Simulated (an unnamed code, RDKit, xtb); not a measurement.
# C5H6N2OS: which of the isomers drawn lies lowest?

Which of a sample of isomers of C5H6N2OS is the most stable in the gas at 298.15 K, and what are its properties? The sample is small against all isomers, and the most stable one of this formula need not be in it.

Plan: many cheap relaxations first (GFN2-xTB), then density-functional screening, relaxation at PBE-D3(BJ)/def2-SVP, vibrations (at GFN2-xTB) and a final energy. The numbers are computed, not measured.

## (1) Possible bonding patterns

Isomers were taken from a list of plausible structures; this is a sample, not all of them. That gives 14 candidates.

```csv
label,SMILES,spin
c007,C=C[S@](=O)c1ncc[nH]1,singlet
c013,N#C[C@@H]1C[S@@](=O)[C@@H]1C=N,singlet
c021,C=C(OC)c1cnsn1,singlet
c233,C=C(C(=N)C#N)[S@](C)=O,singlet
c251,COc1ccc[n+]([S-])n1,singlet
c265,CNC(=S)c1cnco1,singlet
c500,CSc1cncc[n+]1[O-],singlet
c567,Cc1ncoc1C(N)=S,singlet
c568,C=Cc1nc(OC)ns1,singlet
c653,CC(=O)c1nnc(C)s1,singlet
c779,C[S@](=O)c1cncnc1,singlet
c786,c1noc(SC2CC2)n1,singlet
c828,NCc1cc(=S)nco1,singlet
c872,CC(=S)Oc1cn[nH]c1,singlet
```

Candidates are built by distance geometry, with a force field where one applies, in up to four conformers (letters a to d).

## (2) Search with GFN2-xTB

All 31 starts are relaxed the same way. One of them, c828b (taken from a list of plausible isomers, embedded by distance geometry and MMFF94), in full:

start.xyz

```xyz
15
c828b
C     -0.829804     0.923329    -1.307169
C     -0.537862     0.607828     0.109703
C     -1.446316     0.041580     0.927802
C     -1.091338    -0.248814     2.345545
C      0.993010     0.581006     1.866553
N     -0.655400     2.364533    -1.578107
N      0.175393     0.059580     2.714213
O      0.732156     0.919022     0.550209
S     -2.168660    -0.956793     3.383510
H      0.259890     2.649577    -1.338297
H     -1.300910     2.855852    -0.970516
H     -1.882739     0.634675    -1.598161
H     -0.148469     0.365906    -1.943734
H     -2.425004    -0.226366     0.587676
H      2.047101     0.853101     2.144259
```

Launch:

```bash
$ xtb start.xyz --gfn 2 --opt
```

Log, cut to the lines that bear on the results:

```text
* xtb version 6.7.1
[...]
          :  # basis functions                  48          :
[...]
          :  # electrons                        48          :
[...]
          :  Hamiltonian                  GFN2-xTB          :
[...]
          :  net charge                          0          :
          :  unpaired electrons                  0          :
[...]
   *** convergence criteria satisfied after 13 iterations ***
[...]
   *** GEOMETRY OPTIMIZATION CONVERGED AFTER 22 ITERATIONS ***
[...]
   *** convergence criteria satisfied after 3 iterations ***
[...]
         ::                     SUMMARY                     ::
         :::::::::::::::::::::::::::::::::::::::::::::::::::::
         :: total energy             -26.883090913774 Eh    ::
         :: gradient norm              0.000261326642 Eh/a0 ::
         :: HOMO-LUMO gap              1.165222164446 eV    ::
         ::.................................................::
         :: SCC energy               -27.195018668538 Eh    ::
         :: -> isotropic ES            0.035844987927 Eh    ::
         :: -> anisotropic ES          0.005704866395 Eh    ::
         :: -> anisotropic XC          0.017710303967 Eh    ::
         :: -> dispersion             -0.012423986836 Eh    ::
         :: repulsion energy           0.311927754764 Eh    ::
         :: add. restraining           0.000000000000 Eh    ::
         :: total charge              -0.000000000000 e     ::
         :::::::::::::::::::::::::::::::::::::::::::::::::::::
[...]
        24        2.0000           -0.3525976              -9.5947 (HOMO)
        25                         -0.3097765              -8.4294 (LUMO)
[...]
     #   Z          covCN         q      C6AA      α(0)
     1   6          3.734     0.003    20.616     6.480
     2   6          2.876     0.131    25.129     8.218
     3   6          2.952    -0.069    29.715     8.941
     4   6          2.943     0.162    24.508     8.119
     5   6          2.804     0.210    23.549     7.950
     6   7          2.629    -0.322    28.292     7.900
     7   7          1.893    -0.228    26.825     7.678
     8   8          1.709    -0.200    17.335     5.621
     9  16          1.099    -0.274   150.931    20.776
    10   1          0.860     0.153     1.380     1.840
    11   1          0.860     0.148     1.418     1.865
    12   1          0.924     0.064     2.156     2.296
    13   1          0.924     0.071     2.075     2.253
    14   1          0.926     0.074     2.043     2.235
[...]
molecular dipole:
                 x           y           z       tot (Debye)
 q only:        0.702       0.727      -1.579
   full:        0.997       0.884      -1.644       5.379
molecular quadrupole (traceless):
[...]
          | TOTAL ENERGY              -26.883090913774 Eh   |
          | GRADIENT NORM               0.000261326642 Eh/α |
          | HOMO-LUMO GAP               1.165222164446 eV   |
           -------------------------------------------------
[...]
```

## (3) Distinct minima at GFN2-xTB

31 of the 31 relaxations converged. 31 distinct structures remain, the lowest 22 here:

```csv
label,start,SMILES after,spin,energy (kcal/mol)
c567a,drawn,Cc1ncoc1C(N)=S,singlet,0.0
c265a,drawn,CNC(=S)c1cnco1,singlet,4.1
c567b,drawn,Cc1ncoc1C(N)=S,singlet,4.3
c265b,drawn,CNC(=S)c1cnco1,singlet,5.8
c265d,drawn,CNC(=S)c1cnco1,singlet,7.4
c265c,drawn,CNC(=S)c1cnco1,singlet,8.4
c568c,drawn,C=Cc1nc(OC)ns1,singlet,12.4
c568b,drawn,C=Cc1nc(OC)ns1,singlet,12.8
c568a,drawn,C=Cc1nc(OC)ns1,singlet,13.3
c653a,drawn,CC(=O)c1nnc(C)s1,singlet,17.3
c251a,drawn,COc1ccc[n+]([S-])n1,singlet,20.9
c872a,drawn,CC(=S)Oc1cn[nH]c1,singlet,21.4
c872b,drawn,CC(=S)Oc1cn[nH]c1,singlet,21.8
c021a,drawn,C=C(OC)c1cnsn1,singlet,24.4
c828b,drawn,NCc1cc(=S)nco1,singlet,26.6
c021b,drawn,C=C(OC)c1cnsn1,singlet,26.8
c021c,drawn,C=C(OC)c1cnsn1,singlet,27.9
c828a,drawn,NCc1cc(=S)nco1,singlet,28.3
c779a,drawn,C[S@](=O)c1cncnc1,singlet,30.7
c007a,drawn,C=C[S@](=O)c1ncc[nH]1,singlet,41.0
c786a,drawn,c1noc(SC2CC2)n1,singlet,41.8
c007b,drawn,C=C[S@](=O)c1ncc[nH]1,singlet,41.9
```

## (4) Screening with a density functional

A choice of the minima (the low ones first, few conformers of a pattern, up to a cap) and the lowest that fell apart get a single point at r2SCAN-D4/def2-SVP on the tight-binding geometry, and one at HF/STO-3G for comparison. The lowest singlets are also tried as triplets at the same geometry (label ending in t). Within 30 kcal/mol but not screened, among others: c265d, c265c, c568a, c021c. The first, c567a:

input.yaml

```yaml
basis:
  gaussian: {orbitals: def2-SVP}
crystal:
  periodic: [false, false, false]
  atoms:
    - {symbol: C, position_ang: [0.376396, 1.098395, 0.384707]}
    - {symbol: C, position_ang: [0.397852, -0.099720, -0.477467]}
    - {symbol: C, position_ang: [0.943829, -1.341222, -2.103854]}
    - {symbol: C, position_ang: [-0.284549, -1.295957, -0.352326]}
    - {symbol: C, position_ang: [-1.219419, -1.781863, 0.621400]}
    - {symbol: "N", position_ang: [1.165803, -0.172277, -1.603149]}
    - {symbol: "N", position_ang: [-1.702844, -3.024884, 0.443151]}
    - {symbol: O, position_ang: [0.080886, -2.085371, -1.412413]}
    - {symbol: S, position_ang: [-1.684020, -0.857745, 1.905451]}
    - {symbol: H, position_ang: [-0.633852, 1.500836, 0.442700]}
    - {symbol: H, position_ang: [1.051207, 1.845104, -0.021700]}
    - {symbol: H, position_ang: [0.675032, 0.836616, 1.398586]}
    - {symbol: H, position_ang: [1.381173, -1.743399, -2.995891]}
    - {symbol: H, position_ang: [-2.360453, -3.388595, 1.111564]}
    - {symbol: H, position_ang: [-1.418431, -3.586544, -0.341637]}
hamiltonian: {xc: {name: r2SCAN}, dispersion: d4}
scf: {lower_state_search: off}
```

Launch:

```bash
$ dft run input.yaml --threads 4 --pin off --max-ram 7830MiB --events-out events.jsonl --progress --plain --runs-dir runs
```

Log, cut to the lines that bear on the results:

```text
Warning: RAYON_NUM_THREADS=4 ignored (pool sized by the plan → 4); use --threads N
Functional definition: r2SCAN
  name "r2SCAN"
[...]
1830 factors; their error is unknown
[...]
mean field -21127.71121611 eV, -776.4290663152 hartree, gradient 2.5e-6 eV, S^2 0.000000; 0 other end points of the search recorded, 0 dependent functions left out
reference -21127.71122632 eV, -776.4290666901 hartree; 37, 37 occupied and 123, 123 virtual orbitals, 1830 factors
Total energy: -21127.83427249 eV, -776.4335885534 hartree
Checks for a lower state left out: stability, starts, cluster_reference, orbital_swaps, neighbouring_geometries, increment
```

Run time: 2.4 s. Hardware: 4 threads of Arm Neoverse V2, shared host; peak memory 0.23 GiB.

Relative energies in kcal/mol, each column from its lowest structure that stays in one piece:

```csv
label,SMILES,spin,GFN2-xTB,HF/STO-3G,r2SCAN-D4/def2-SVP
c567a,Cc1ncoc1C(N)=S,singlet,0.0,8.8,0.0
c567b,Cc1ncoc1C(N)=S,singlet,4.3,11.7,5.2
c265a,CNC(=S)c1cnco1,singlet,4.1,13.3,9.5
c265b,CNC(=S)c1cnco1,singlet,5.8,18.3,14.9
c653a,CC(=O)c1nnc(C)s1,singlet,17.3,0.0,17.7
c568c,C=Cc1nc(OC)ns1,singlet,12.4,13.6,26.9
c828b,NCc1cc(=S)nco1,singlet,26.6,29.7,28.6
c568b,C=Cc1nc(OC)ns1,singlet,12.8,15.4,29.4
c828a,NCc1cc(=S)nco1,singlet,28.3,30.2,30.7
c872a,CC(=S)Oc1cn[nH]c1,singlet,21.4,29.2,34.5
c872b,CC(=S)Oc1cn[nH]c1,singlet,21.8,29.1,34.8
c021a,C=C(OC)c1cnsn1,singlet,24.4,22.0,38.6
c021b,C=C(OC)c1cnsn1,singlet,26.8,25.0,41.5
c251a,COc1ccc[n+]([S-])n1,singlet,20.9,51.0,46.1
c567at,Cc1ncoc1C(N)=S,triplet,–,–,63.3
c265at,CNC(=S)c1cnco1,triplet,–,–,73.2
```

Measured from c567a, GFN2-xTB misplaces c251a by 25 kcal/mol against r2SCAN-D4/def2-SVP, so minima dropped on its energies alone could hide the lowest isomer.

## (5) Refinement at PBE-D3(BJ)/def2-SVP

3 candidates are relaxed at PBE-D3(BJ)/def2-SVP (chosen among the lowest in one piece, one conformer a pattern). The first, c567a:

input.yaml

```yaml
basis:
  gaussian:
    orbitals: def2-SVP
crystal:
  periodic: [false, false, false]
  atoms:
    - symbol: C
      position_ang: [0.376396, 1.098395, 0.384707]
    - symbol: C
      position_ang: [0.397852, -0.099720, -0.477467]
    - symbol: C
      position_ang: [0.943829, -1.341222, -2.103854]
    - symbol: C
      position_ang: [-0.284549, -1.295957, -0.352326]
    - symbol: C
      position_ang: [-1.219419, -1.781863, 0.621400]
    - symbol: N
      position_ang: [1.165803, -0.172277, -1.603149]
    - symbol: N
      position_ang: [-1.702844, -3.024884, 0.443151]
    - symbol: O
      position_ang: [0.080886, -2.085371, -1.412413]
    - symbol: S
      position_ang: [-1.684020, -0.857745, 1.905451]
    - symbol: H
      position_ang: [-0.633852, 1.500836, 0.442700]
    - symbol: H
      position_ang: [1.051207, 1.845104, -0.021700]
    - symbol: H
      position_ang: [0.675032, 0.836616, 1.398586]
    - symbol: H
      position_ang: [1.381173, -1.743399, -2.995891]
    - symbol: H
      position_ang: [-2.360453, -3.388595, 1.111564]
    - symbol: H
      position_ang: [-1.418431, -3.586544, -0.341637]
magnetization:
  spin_polarized: false
  initial_magnetization: 0
hamiltonian:
  xc: {name: PBE}
  dispersion: d3bj
scf:
  lower_state_search: "off"
relax:
  f_tol: 0.006
```

Launch:

```bash
$ dft run input.yaml --threads 4 --pin off --max-ram 7830MiB --events-out events.jsonl --progress --plain --runs-dir runs
```

Log, cut to the lines that bear on the results:

```text
Warning: RAYON_NUM_THREADS=4 ignored (pool sized by the plan → 4); use --threads N
[...]
Functional definition: PBE
  name "PBE"
[...]
1830 factors; their error is unknown
[...]
mean field -21117.42329453 eV, -776.0509921704 hartree, gradient 7.8e-6 eV, S^2 0.000000; 0 other end points of the search recorded, 0 dependent functions left out
[...]
reference -21117.42333227 eV, -776.0509935572 hartree; 37, 37 occupied and 123, 123 virtual orbitals, 1830 factors
relax step   1: F+E_penalty+E_count = -21117.85568967 eV  Δ(F+E_penalty+E_count) = +0.000e0 eV  max|allowed force component| = 9.818e-1 eV/Å  Δτ_max = 0.0000 Å  (22 SCF iters, accepted)
[...]
relax step   6: F+E_penalty+E_count = -21117.99260147 eV  Δ(F+E_penalty+E_count) = -4.736e-5 eV  max|allowed force component| = 1.147e-2 eV/Å  Δτ_max = 0.0029 Å  (24 SCF iters, accepted)
[...]
Atom 6 at    -1.696418    -3.051834     0.411800 Å, force     0.000077    -0.000240    -0.000113 eV/Å
Atom 7 at     0.058067    -2.094880    -1.384449 Å, force    -0.000178    -0.000406    -0.000094 eV/Å
Atom 8 at    -1.745834    -0.892462     1.970262 Å, force     0.000189    -0.000175     0.000049 eV/Å
Atom 9 at    -0.622348     1.560642     0.461590 Å, force     0.000013    -0.000027     0.000150 eV/Å
Atom 10 at     1.087353     1.890923    -0.050927 Å, force     0.000057     0.000195    -0.000330 eV/Å
Atom 11 at     0.701399     0.896803     1.418526 Å, force     0.000104     0.000034    -0.000066 eV/Å
Atom 12 at     1.352107    -1.825742    -3.008943 Å, force     0.000068     0.000249     0.000079 eV/Å
Atom 13 at    -2.364538    -3.454095     1.069135 Å, force    -0.000451     0.000187     0.000110 eV/Å
Atom 14 at    -1.380428    -3.586191    -0.398362 Å, force     0.000181     0.000201    -0.000016 eV/Å
Dipole moment:    -0.001042    -0.645765    -0.444075 e Å
Checks for a lower state left out: stability, starts, cluster_reference, orbital_swaps, neighbouring_geometries, increment
```

Run time: 11 s. Hardware: 4 threads of Arm Neoverse V2, shared host; peak memory 0.23 GiB.

Energy change by step (eV): 0.0000, -0.1198, -0.1360, -0.1368, -0.1369, -0.1369, -0.1369.

After the run. Bond lengths: C1–C2 1.489 Å, C2–C4 1.392 Å, C4–C5 1.455 Å, C2–N6 1.388 Å, C3–N6 1.305 Å, C5–N7 1.358 Å, C3–O8 1.356 Å, C4–O8 1.390 Å, C5–S9 1.673 Å, C1–H10 1.109 Å, C1–H11 1.106 Å, C1–H12 1.109 Å, C3–H13 1.097 Å, N7–H14 1.020 Å, N7–H15 1.021 Å. Some angles: C1–C2–C4 129.7°, C1–C2–N6 121.9°, C4–C2–N6 108.4°, C2–C4–C5 135.0°, C2–C4–O8 107.1°, C5–C4–O8 117.9°, C4–C5–N7 115.4°, C4–C5–S9 122.0°, N7–C5–S9 122.6°, C2–N6–C3 105.3°.

## (6) After refinement

```csv
label,spin,r2SCAN-D4/def2-SVP (kcal/mol),"PBE-D3(BJ)/def2-SVP, relaxed (kcal/mol)",time
c567a,singlet,0.0,0.0,11 s
c265a,singlet,9.5,9.0,11 s
c653a,singlet,17.7,15.7,11 s
```

c567a: Bond lengths: C1–C2 1.489 Å, C2–C4 1.392 Å, C4–C5 1.455 Å, C2–N6 1.388 Å, C3–N6 1.305 Å, C5–N7 1.358 Å, C3–O8 1.356 Å, C4–O8 1.390 Å, C5–S9 1.673 Å, C1–H10 1.109 Å, C1–H11 1.106 Å, C1–H12 1.109 Å, C3–H13 1.097 Å, N7–H14 1.020 Å, N7–H15 1.021 Å. Some angles: C1–C2–C4 129.7°, C1–C2–N6 121.9°, C4–C2–N6 108.4°, C2–C4–C5 135.0°, C2–C4–O8 107.1°, C5–C4–O8 117.9°, C4–C5–N7 115.4°, C4–C5–S9 122.0°, N7–C5–S9 122.6°, C2–N6–C3 105.3°.

c265a: Bond lengths: C2–C3 1.462 Å, C3–C4 1.381 Å, C1–N6 1.446 Å, C2–N6 1.357 Å, C4–N7 1.382 Å, C5–N7 1.305 Å, C3–O8 1.385 Å, C5–O8 1.363 Å, C2–S9 1.671 Å, C1–H10 1.111 Å, C1–H11 1.111 Å, C1–H12 1.106 Å, N6–H13 1.022 Å, C4–H14 1.095 Å, C5–H15 1.097 Å. Some angles: C2–C3–C4 134.3°, C2–C3–O8 119.0°, C4–C3–O8 106.7°, C3–C2–N6 115.2°, C3–C2–S9 121.1°, N6–C2–S9 123.7°, C3–C4–N7 109.6°, C1–N6–C2 122.9°, C4–N7–C5 104.6°, N7–C5–O8 114.4°.

c653a: Bond lengths: C1–C2 1.510 Å, C2–C3 1.492 Å, C4–C5 1.492 Å, C3–N6 1.317 Å, C4–N7 1.324 Å, N6–N7 1.348 Å, C2–O8 1.224 Å, C3–S9 1.754 Å, C4–S9 1.752 Å, C1–H10 1.109 Å, C1–H11 1.109 Å, C1–H12 1.104 Å, C5–H13 1.109 Å, C5–H14 1.109 Å, C5–H15 1.106 Å. Some angles: C1–C2–C3 115.9°, C1–C2–O8 124.2°, C3–C2–O8 119.9°, C2–C3–N6 125.6°, C2–C3–S9 120.7°, N6–C3–S9 113.7°, C5–C4–N7 123.1°, C5–C4–S9 123.3°, N7–C4–S9 113.6°, C3–N6–N7 113.4°.

## (7) Harmonic analysis of the finalists

The lowest few in one piece go on as finalists. In this search the thermal terms come from GFN2-xTB at its own nearest minimum. The first, c567a:

start.xyz

```xyz
15
c567a
C      0.400031     1.139596     0.379614
C      0.404236    -0.080706    -0.472734
C      0.938464    -1.358892    -2.106375
C     -0.296042    -1.274379    -0.320368
C     -1.246903    -1.793290     0.651332
N      1.179463    -0.172121    -1.620980
N     -1.696418    -3.051834     0.411800
O      0.058067    -2.094880    -1.384449
S     -1.745834    -0.892462     1.970262
H     -0.622348     1.560642     0.461590
H      1.087353     1.890923    -0.050927
H      0.701399     0.896803     1.418526
H      1.352107    -1.825742    -3.008943
H     -2.364538    -3.454095     1.069135
H     -1.380428    -3.586191    -0.398362
```

Launch:

```bash
$ xtb start.xyz --gfn 2 --ohess tight
```

Log, cut to the lines that bear on the results:

```text
* xtb version 6.7.1
[...]
          :  # basis functions                  48          :
[...]
          :  # electrons                        48          :
[...]
          :  Hamiltonian                  GFN2-xTB          :
[...]
          :  net charge                          0          :
          :  unpaired electrons                  0          :
[...]
   *** convergence criteria satisfied after 13 iterations ***
[...]
   *** GEOMETRY OPTIMIZATION CONVERGED AFTER 7 ITERATIONS ***
[...]
   *** convergence criteria satisfied after 3 iterations ***
[...]
         ::                     SUMMARY                     ::
         :::::::::::::::::::::::::::::::::::::::::::::::::::::
         :: total energy             -26.925496748346 Eh    ::
         :: gradient norm              0.000150335111 Eh/a0 ::
         :: HOMO-LUMO gap              1.603114799497 eV    ::
         ::.................................................::
         :: SCC energy               -27.244390214304 Eh    ::
         :: -> isotropic ES            0.034454584692 Eh    ::
         :: -> anisotropic ES          0.001778558013 Eh    ::
         :: -> anisotropic XC          0.013615651765 Eh    ::
         :: -> dispersion             -0.012913033838 Eh    ::
         :: repulsion energy           0.318893465958 Eh    ::
         :: add. restraining           0.000000000000 Eh    ::
         :: total charge              -0.000000000000 e     ::
         :::::::::::::::::::::::::::::::::::::::::::::::::::::
[...]
        24        2.0000           -0.3522116              -9.5842 (HOMO)
        25                         -0.2932982              -7.9810 (LUMO)
[...]
molecular dipole:
                 x           y           z       tot (Debye)
 q only:        0.141      -0.812      -0.758
   full:        0.029      -1.439      -1.035       4.506
molecular quadrupole (traceless):
[...]
          | TOTAL ENERGY              -26.925496748346 Eh   |
          | TOTAL ENTHALPY            -26.808589970876 Eh   |
          | TOTAL FREE ENERGY         -26.852867688107 Eh   |
          | GRADIENT NORM               0.000150254403 Eh/α |
[...]
```

## (8) Thermal terms of the finalists

As xtb prints them, at 298.15 K, with its own treatment of low modes:

```csv
label,SMILES,spin,lowest mode (cm⁻¹),zero-point (kcal/mol),G − E (kcal/mol)
c567a,Cc1ncoc1C(N)=S,singlet,56,67.1,45.6
c265a,CNC(=S)c1cnco1,singlet,61i,67.2,46.0
c653a,CC(=O)c1nnc(C)s1,singlet,39,66.0,43.7
```

c265a keeps an imaginary mode, so the thermal terms were not taken at a true minimum.

## (9) Energies at the top level

Single points at CCSD(T)/def2-SVP + MP2/def2-TZVPP - MP2/def2-SVP on the refined geometries decide the order.

c567a, CCSD(T)/def2-SVP:

input.yaml

```yaml
crystal:
  periodic: [false, false, false]
  atoms:
    - {symbol: C, position_ang: [0.400031, 1.139596, 0.379614]}
    - {symbol: C, position_ang: [0.404236, -0.080706, -0.472734]}
    - {symbol: C, position_ang: [0.938464, -1.358892, -2.106375]}
    - {symbol: C, position_ang: [-0.296042, -1.274379, -0.320368]}
    - {symbol: C, position_ang: [-1.246903, -1.793290, 0.651332]}
    - {symbol: "N", position_ang: [1.179463, -0.172121, -1.620980]}
    - {symbol: N, position_ang: [-1.696418, -3.051834, 0.411800]}
    - {symbol: O, position_ang: [0.058067, -2.094880, -1.384449]}
    - {symbol: S, position_ang: [-1.745834, -0.892462, 1.970262]}
    - {symbol: H, position_ang: [-0.622348, 1.560642, 0.461590]}
    - {symbol: H, position_ang: [1.087353, 1.890923, -0.050927]}
    - {symbol: H, position_ang: [0.701399, 0.896803, 1.418526]}
    - {symbol: H, position_ang: [1.352107, -1.825742, -3.008943]}
    - {symbol: H, position_ang: [-2.364538, -3.454095, 1.069135]}
    - {symbol: H, position_ang: [-1.380428, -3.586191, -0.398362]}
basis:
  gaussian:
    orbitals: def2-SVP
correlation:
  method: ccsd_t
  frozen_orbitals: {"N": 1, H: 0, S: 5, C: 1, O: 1}
```

Launch:

```bash
$ dft run input.yaml --threads 4 --pin off --max-ram 7830MiB --events-out events.jsonl --progress --plain --runs-dir runs
```

Log, cut to the lines that bear on the results:

```text
Warning: RAYON_NUM_THREADS=4 ignored (pool sized by the plan → 4); use --threads N
Functional definition: HF
  name "HF"
[...]
1624 factors; integrals over basis functions are off by at most 1.1e-3 eV
[...]
mean field -21053.42658506 eV, -773.6991564759 hartree, gradient 2.4e-6 eV, S^2 0.000000; 0 other end points of the search recorded, 0 dependent functions left out; unrestricted orbitals would lower it
13 core orbitals not correlated: weight in the atoms' cores, before any rotation towards them, 1.000 or more for the frozen orbitals, at most 0.000 for the correlated occupied ones
reference -21053.42658506 eV, -773.6991564759 hartree; 24, 24 occupied and 123, 123 virtual orbitals, 1624 factors
second order -35.27018200 eV of doubles, -0.00000000 eV of singles
cycle   1  -35.25086667 eV  change    1.9e-2 eV  update   1.7e-1
[...]
cycle  12  -36.55764974 eV  change   -2.9e-5 eV  update   1.7e-5
perturbative correction -1.51993857 eV, -0.0558567120 hartree
Total energy: -21091.50417336 eV, -775.0984820360 hartree
```

It took 60 s on 4 threads of Arm Neoverse V2, shared host; peak memory 1.8 GiB.

[end of part 1 of 2]
